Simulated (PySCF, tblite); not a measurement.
**C3H9Ge2NO: geometry, infrared bands and NMR shifts**

What infrared bands and NMR shifts should C3H9Ge2NO (`O=C/C=[CH]/[GeH2][NH][GeH3]`) show?

The runs use tblite 0.8.0 and PySCF 2.14.0, with density-fitted response routines of our own; the level of theory stands in each step. All values are computed, except where a source is named. Atoms count from 0, in the outputs and in this text.

## (1) The starting structure

16 atoms, charge 0, multiplicity 1; geometry from: force field or distance geometry start.

Bonds of the start (Å): O0–C1 1.27, C1–C2 1.46, C2–C3 1.34, C3–Ge4 1.93, Ge4–N5 1.87, N5–Ge6 1.87, C1–H7 1.07, C2–H8 1.08, C3–H9 1.08, Ge4–H10 1.54, Ge4–H11 1.55, N5–H12 1.05, Ge6–H13 1.55, Ge6–H14 1.54, Ge6–H15 1.55.

## (2) Relaxing the molecule with GFN2-xTB

Job settings and geometry (Å):

```
{"job": {"kind": "relax", "xc": "GFN2-xTB", "basis": "xTB"}, "charge": 0, "multiplicity": 1}
O      3.959200     0.184300    -0.389700
C      2.920400    -0.489700    -0.660000
C      1.723600    -0.339100     0.164400
C      0.615700    -1.035000    -0.104200
Ge    -0.966900    -0.813900     0.978100
N     -1.550800     0.958800     0.880300
Ge    -2.029000     1.298100    -0.890800
H      2.955600    -1.189000    -1.472200
H      1.725600     0.369900     0.981600
H      0.586500    -1.754500    -0.907800
H     -0.642800    -1.171600     2.441200
H     -2.086500    -1.756400     0.452800
H     -0.723100     1.562800     1.100300
H     -3.157400     0.323000    -1.312200
H     -0.804000     1.104000    -1.808900
H     -2.533600     2.757200    -1.001600
```

Run with:

```
> OMP_NUM_THREADS=1 python probes_run.py task.json out
```

The driver reads the jobs from task.json and runs them one after another.

The program printed:

```text
step      E/eV     max force
  0    -592.35381    4.782
  1    -592.46544    4.909
  2    -592.60216    0.793
  3    -592.63508    0.572
  4    -592.68349    0.520
  5    -592.69318    0.365
  6    -592.70598    0.445
  7    -592.72029    0.331
  8    -592.73182    0.401
  9    -592.74781    0.391
 10    -592.75893    0.297
 11    -592.76635    0.214
 12    -592.77175    0.209
 13    -592.77727    0.213
 14    -592.78226    0.179
 15    -592.78600    0.149
 16    -592.78854    0.130
 17    -592.79055    0.121
 18    -592.79278    0.129
 19    -592.79555    0.187
 20    -592.79861    0.199
 21    -592.80142    0.146
 22    -592.80386    0.104
 23    -592.80579    0.117
 24    -592.80729    0.125
 25    -592.80878    0.090
 26    -592.81034    0.128
 27    -592.81205    0.129
 28    -592.81355    0.096
 29    -592.81462    0.085
 30    -592.81537    0.063
 31    -592.81608    0.064
 32    -592.81696    0.078
 33    -592.81792    0.080
 34    -592.81869    0.064
 35    -592.81920    0.057
 36    -592.81964    0.048
 37    -592.82009    0.055
 38    -592.82052    0.054
 39    -592.82091    0.054
 40    -592.82125    0.043
 41    -592.82157    0.043
 42    -592.82189    0.051
 43    -592.82221    0.051
 44    -592.82250    0.044
 45    -592.82278    0.052
 46    -592.82299    0.039
 47    -592.82315    0.034
 48    -592.82332    0.041
 49    -592.82358    0.056
 50    -592.82395    0.073
 51    -592.82434    0.061
 52    -592.82457    0.027
 53    -592.82468    0.031
 54    -592.82476    0.034
 55    -592.82489    0.046
 56    -592.82509    0.058
 57    -592.82536    0.050
 58    -592.82565    0.041
 59    -592.82591    0.044
 60    -592.82615    0.045
 61    -592.82639    0.037
 62    -592.82666    0.035
 63    -592.82696    0.040
 64    -592.82728    0.058
 65    -592.82753    0.045
 66    -592.82769    0.042
 67    -592.82780    0.029
 68    -592.82788    0.033
 69    -592.82801    0.039
 70    -592.82816    0.045
 71    -592.82828    0.031
 72    -592.82835    0.021
 73    -592.82839    0.023
 74    -592.82845    0.024
 75    -592.82855    0.036
 76    -592.82869    0.034
 77    -592.82884    0.039
 78    -592.82898    0.045
 79    -592.82914    0.044
 80    -592.82937    0.050
 81    -592.82972    0.053
 82    -592.83014    0.042
 83    -592.83052    0.044
 84    -592.83088    0.044
 85    -592.83129    0.059
 86    -592.83165    0.053
 87    -592.83181    0.055
 88    -592.83203    0.028
 89    -592.83217    0.036
 90    -592.83233    0.038
 91    -592.83250    0.031
 92    -592.83266    0.027
 93    -592.83281    0.031
 94    -592.83296    0.031
 95    -592.83310    0.038
 96    -592.83323    0.031
 97    -592.83331    0.039
 98    -592.83335    0.028
 99    -592.83342    0.019
100    -592.83348    0.019
101    -592.83358    0.025
102    -592.83371    0.030
103    -592.83390    0.034
104    -592.83411    0.036
105    -592.83431    0.045
106    -592.83453    0.054
107    -592.83485    0.061
108    -592.83537    0.052
109    -592.83578    0.041
110    -592.83600    0.032
111    -592.83613    0.030
112    -592.83623    0.031
113    -592.83638    0.045
114    -592.83664    0.028
115    -592.83691    0.026
116    -592.83707    0.023
117    -592.83718    0.023
118    -592.83728    0.027
119    -592.83737    0.023
120    -592.83749    0.026
121    -592.83762    0.031
122    -592.83773    0.027
123    -592.83781    0.022
124    -592.83786    0.019
125    -592.83793    0.020
126    -592.83803    0.024
127    -592.83818    0.037
128    -592.83835    0.035
129    -592.83867    0.044
130    -592.83910    0.044
131    -592.84007    0.113
132    -592.84065    0.133
133    -592.84058    0.170
134    -592.84206    0.282
135    -592.84320    0.083
136    -592.84428    0.066
137    -592.84422    0.274
138    -592.84538    0.098
139    -592.84580    0.093
140    -592.84636    0.099
141    -592.84706    0.098
142    -592.84739    0.042
143    -592.84763    0.040
144    -592.84782    0.041
145    -592.84809    0.052
146    -592.84841    0.057
147    -592.84866    0.047
148    -592.84886    0.043
149    -592.84903    0.033
150    -592.84912    0.027
151    -592.84923    0.020
152    -592.84932    0.023
153    -592.84945    0.030
154    -592.84960    0.031
155    -592.84973    0.024
156    -592.84981    0.034
157    -592.84988    0.026
158    -592.84995    0.037
159    -592.85005    0.024
160    -592.85015    0.033
161    -592.85024    0.024
162    -592.85033    0.022
163    -592.85041    0.029
164    -592.85049    0.028
165    -592.85055    0.026
166    -592.85061    0.017
167    -592.85068    0.020
168    -592.85072    0.018
169    -592.85078    0.015
170    -592.85080    0.012
171    -592.85082    0.010
```

The steps of the relaxation: (not every step is listed)

```csv
step,energy from step 0 (eV),largest force (eV/Å)
0,0.0000,4.7821
1,-0.1116,4.9093
2,-0.2484,0.7930
3,-0.2813,0.5720
4,-0.3297,0.5199
5,-0.3394,0.3647
6,-0.3522,0.4447
7,-0.3665,0.3310
8,-0.3780,0.4012
23,-0.4520,0.1167
38,-0.4667,0.0537
53,-0.4709,0.0313
68,-0.4741,0.0334
83,-0.4767,0.0438
98,-0.4795,0.0279
113,-0.4826,0.0449
128,-0.4845,0.0353
143,-0.4938,0.0396
158,-0.4961,0.0369
166,-0.4968,0.0172
167,-0.4969,0.0199
168,-0.4969,0.0180
169,-0.4970,0.0153
170,-0.4970,0.0117
171,-0.4970,0.0100
```

Close pairs (by a distance rule), those that changed most:

```csv
bond,before (Å),after (Å),change (Å)
O0–C1,1.267,1.204,-0.064
Ge6–H13,1.550,1.492,-0.058
Ge4–H11,1.555,1.501,-0.054
Ge6–H15,1.548,1.496,-0.052
N5–Ge6,1.866,1.821,-0.045
Ge4–N5,1.869,1.825,-0.043
Ge4–H10,1.541,1.501,-0.039
N5–H12,1.048,1.010,-0.038
```

The final coordinates are the input of the step that follows.

## (3) Harmonic vibrations with GFN2-xTB

Job settings and geometry (Å):

```
{"job": {"kind": "ir", "xc": "GFN2-xTB", "basis": "xTB"}, "charge": 0, "multiplicity": 1}
O      4.304733    -0.672963    -0.294190
C      3.148362    -0.754656    -0.618739
C      2.010998    -0.689150     0.299768
C      0.746100    -0.796551    -0.107458
Ge    -0.822105    -0.619415     1.050934
N     -1.735546     0.906888     0.640504
Ge    -2.291581     1.313897    -1.044616
H      2.858419    -0.890061    -1.681001
H      2.252946    -0.553611     1.346715
H      0.555771    -0.925845    -1.169206
H     -0.438093    -0.519642     2.498915
H     -1.778054    -1.748705     0.797707
H     -1.457554     1.711936     1.183390
H     -2.917758     0.073978    -1.588702
H     -1.165770     1.742887    -1.948597
H     -3.278466     2.429959    -0.913972
```

The program printed:

```text
mode    cm-1     km/mol
  1      19.5      1.67
  2      39.3      5.68
  3      88.5      0.72
  4     107.2      1.67
  5     113.8      3.22
  6     130.3      2.38
  7     143.3      1.35
  8     255.9     17.86
  9     278.9      1.55
 10     384.8     69.77
 11     414.8     46.92
 12     466.5     31.78
 13     511.8     23.82
 14     551.5    128.56
 15     592.0    104.97
 16     653.9    294.24
 17     671.5    270.73
 18     689.6    217.87
 19     702.4     16.09
 20     738.5    156.00
 21     782.0    102.44
 22     785.9    129.87
 23     820.1    169.25
 24     844.6    130.05
 25     926.5      6.85
 26    1009.4     22.73
 27    1079.5     96.23
 28    1101.0    117.71
 29    1162.1     29.00
 30    1254.0      0.76
 31    1374.6     14.04
 32    1627.0     40.02
 33    1745.8    418.58
 34    1927.5    173.96
 35    1956.2    312.40
 36    2017.7    253.07
 37    2022.5    539.76
 38    2079.7    501.47
 39    2745.8    119.19
 40    2988.3     35.50
 41    3048.9     19.18
 42    3408.1      2.03
```

The strongest bands and the atoms that carry them (share of the mass-weighted mode):

```csv
cm⁻¹,km/mol,atoms
654,294.2,"H11 44 %, N5 11 %, H9 10 %"
672,270.7,"H10 28 %, N5 24 %, H13 12 %"
690,217.9,"C3 25 %, H9 16 %, N5 14 %"
1746,418.6,"C1 59 %, O0 39 %"
1956,312.4,"H10 49 %, H11 48 %"
2018,253.1,"H10 39 %, H11 38 %"
2022,539.8,"H15 55 %, H13 14 %, H11 11 %"
2080,501.5,"H13 70 %, H15 26 %"
```

## (4) Shielding tensors: PBE0/pcSseg-1

Same as in step 3 but for these lines:

```diff
@@ -1,2 +1,2 @@
-{"job": {"kind": "ir", "xc": "GFN2-xTB", "basis": "xTB"}, "charge": 0, "multiplicity": 1}
+{"job": {"kind": "nmr", "xc": "PBE0", "basis": "pcSseg-1"}, "charge": 0, "multiplicity": 1}
 O      4.304733    -0.672963    -0.294190
```

Method: GIAO PBE0/pcSseg-1 NMR shielding, non-relativistic, gas phase.

The program printed:

```text
coarse grid: 62920 points
cycle   1  E = -4402.1896582870  dE = -5.012e-01  |g| = 1.444e+00  |ddm| = 3.876e+00
cycle   2  E = -4401.6929268586  dE =  4.967e-01  |g| = 2.083e+00  |ddm| = 3.025e+00
cycle   3  E = -4402.3498411939  dE = -6.569e-01  |g| = 5.458e-01  |ddm| = 2.684e+00
cycle   4  E = -4402.4051713888  dE = -5.533e-02  |g| = 1.097e-01  |ddm| = 5.154e-01
cycle   5  E = -4402.4065049730  dE = -1.334e-03  |g| = 4.378e-02  |ddm| = 1.107e-01
cycle   6  E = -4402.4069324477  dE = -4.275e-04  |g| = 1.205e-02  |ddm| = 4.436e-02
cycle   7  E = -4402.4069616986  dE = -2.925e-05  |g| = 2.483e-03  |ddm| = 1.246e-02
cycle   8  E = -4402.4069628913  dE = -1.193e-06  |g| = 9.269e-04  |ddm| = 3.106e-03
final grid: 130248 points
cycle   9  E = -4402.4069611702  dE =  4.541e-07  |g| = 1.721e-03  |ddm| = 2.896e-03
cycle  10  E = -4402.4069590629  dE =  2.107e-06  |g| = 3.456e-03  |ddm| = 4.549e-03
cycle  11  E = -4402.4069618657  dE = -2.803e-06  |g| = 2.338e-04  |ddm| = 3.204e-03
cycle  12  E = -4402.4069618752  dE = -9.545e-09  |g| = 3.952e-05  |ddm| = 2.075e-04
cycle  13  E = -4402.4069618755  dE = -2.738e-10  |g| = 8.348e-06  |ddm| = 2.941e-05
converged SCF energy = -4402.4069618755

GIAO shielding tensors (ppm)
atom      isotropic    diamagn.    paramagn.     s11        s22        s33       span
  0 O     -378.189     392.677    -770.867  -1057.621   -423.681    346.735   1404.356
  1 C      -10.305     250.267    -260.572    -94.958    -14.022     78.064    173.022
  2 C       34.474     254.626    -220.151    -74.385     44.662    133.147    207.532
  3 C       23.884     263.810    -239.926    -96.452     -7.921    176.025    272.476
  4 Ge    1397.073    2756.006   -1358.933   1296.869   1388.968   1505.381    208.512
  5 N      274.779     330.135     -55.356    255.737    265.875    302.725     46.988
  6 Ge    1468.844    2756.310   -1287.466   1345.815   1404.773   1655.944    310.129
  7 H       21.986      28.420      -6.434     20.617     21.166     24.175      3.557
  8 H       25.050      32.965      -7.915     20.598     23.528     31.025     10.428
  9 H       24.193      34.699     -10.506     19.575     24.095     28.910      9.335
 10 H       26.786      29.813      -3.027     20.136     21.846     38.376     18.239
 11 H       26.785      29.501      -2.716     20.232     22.201     37.922     17.690
 12 H       32.432      34.321      -1.890     21.333     29.880     46.082     24.749
 13 H       27.345      29.489      -2.144     20.716     23.500     37.818     17.102
 14 H       26.974      30.042      -3.068     19.434     23.062     38.426     18.991
 15 H       27.156      28.181      -1.025     19.922     22.216     39.332     19.410
```

Wall time 81 s (1 thread of Arm Neoverse N1, shared host); peak memory 1.1 GiB.

The references, computed at this level on geometries of the same kind, shield at (ppm): ¹H TMS 31.72, ¹³C TMS 186.9, ¹⁵N NH3 267.7, ¹⁷O H2O 336.1, ⁷³Ge GeMe4 1331. Their shielding less the atom's gives the shift. The references are single molecules in the gas phase, so shifts against H2O, NH3, PH3, H3PO4 or CFCl3 are not on the usual liquid scales and can be off by tens of ppm. Atoms listed in one row are averaged.

```csv
atoms,environment,σ (ppm),δ (ppm)
C1,aldehyde carbonyl carbon,-10.3,197.2
C3,β carbon of a C=C–C=O unit,23.9,163.0
C2,α carbon of a C=C–C=O unit,34.5,152.5
H7,hydrogen on an aldehyde carbonyl carbon,21.99,9.73
H9,hydrogen on a β carbon of a C=C–C=O unit,24.19,7.52
H8,hydrogen on an α carbon of a C=C–C=O unit,25.05,6.67
"H10, H11","hydrogen on a germanium bonded to C, N",26.79,4.93
"H13, H14, H15",hydrogen on a germanium bonded to N,27.16,4.56
H12,hydrogen on a nitrogen bonded to 2 Ge,32.43,-0.71
O0,aldehyde oxygen,-378.2,714.3
Ge4,"germanium bonded to C, N, 2 H",1397,-66
Ge6,"germanium bonded to N, 3 H",1469,-138
N5,"nitrogen bonded to 2 Ge, H",274.8,-7.1
```

Charges from the same density, by scheme (e):

```csv
atoms,Mulliken,IAO,Hirshfeld,ESP fit
O0,-0.35,-0.39,-0.23,-0.45
C1,0.28,0.25,0.12,0.47
C2,-0.16,-0.18,-0.05,-0.15
C3,-0.42,-0.37,-0.11,-0.35
Ge4,0.72,0.77,0.38,0.47
N5,-0.93,-0.87,-0.34,-0.77
Ge6,0.43,0.62,0.34,0.43
```

Mayer bond orders: O0–C1 1.97, C1–C2 1.04, C2–C3 1.75, C3–Ge4 0.81, Ge4–N5 0.90, N5–Ge6 0.88.

## (5) What came out

```
                                                              quantity                                    value
                             strongest single infrared mode (GFN2-xTB)                    2022 cm⁻¹, 540 km/mol
                                          zero-point energy (GFN2-xTB)                            63.3 kcal/mol
                                ¹³C shifts against TMS (PBE0/pcSseg-1)                  197.2, 163.0, 152.5 ppm
¹H shifts against TMS (PBE0/pcSseg-1, means over atoms taken as alike)  9.73, 7.52, 6.67, 4.93, 4.56, -0.71 ppm
                                ¹⁷O shifts against H2O (PBE0/pcSseg-1)                                714.3 ppm
                             ⁷³Ge shifts against GeMe4 (PBE0/pcSseg-1)                            -66, -138 ppm
                                ¹⁵N shifts against NH3 (PBE0/pcSseg-1)                                 -7.1 ppm
```

In words: Over 171 steps the energy fell by 0.497 eV; of the close pairs, O0–C1 changed most, 1.267 to 1.204 Å. No mode is imaginary among the 42: a minimum at this level. The strongest single mode, at 2022 cm⁻¹, moves mainly H15. GFN2-xTB is a fitted tight-binding method: band positions and strengths are rough. Its intensities can rank the bands wrongly. The most deshielded carbon is C1 (aldehyde carbonyl carbon), at 197.2 ppm: low-lying n→π* states of the double bond to the heteroatom give a large paramagnetic term (-261 ppm). The most deshielded hydrogen is H7 (hydrogen on an aldehyde carbonyl carbon), at 9.73 ppm: the C=O anisotropy and electron withdrawal place aldehyde protons far downfield. At PBE0/pcSseg-1: The largest span, 1404 ppm, is at O0, where the paramagnetic term is -771 ppm. Spin-orbit coupling is left out, which matters for shieldings and couplings at and beside the heavy atoms.
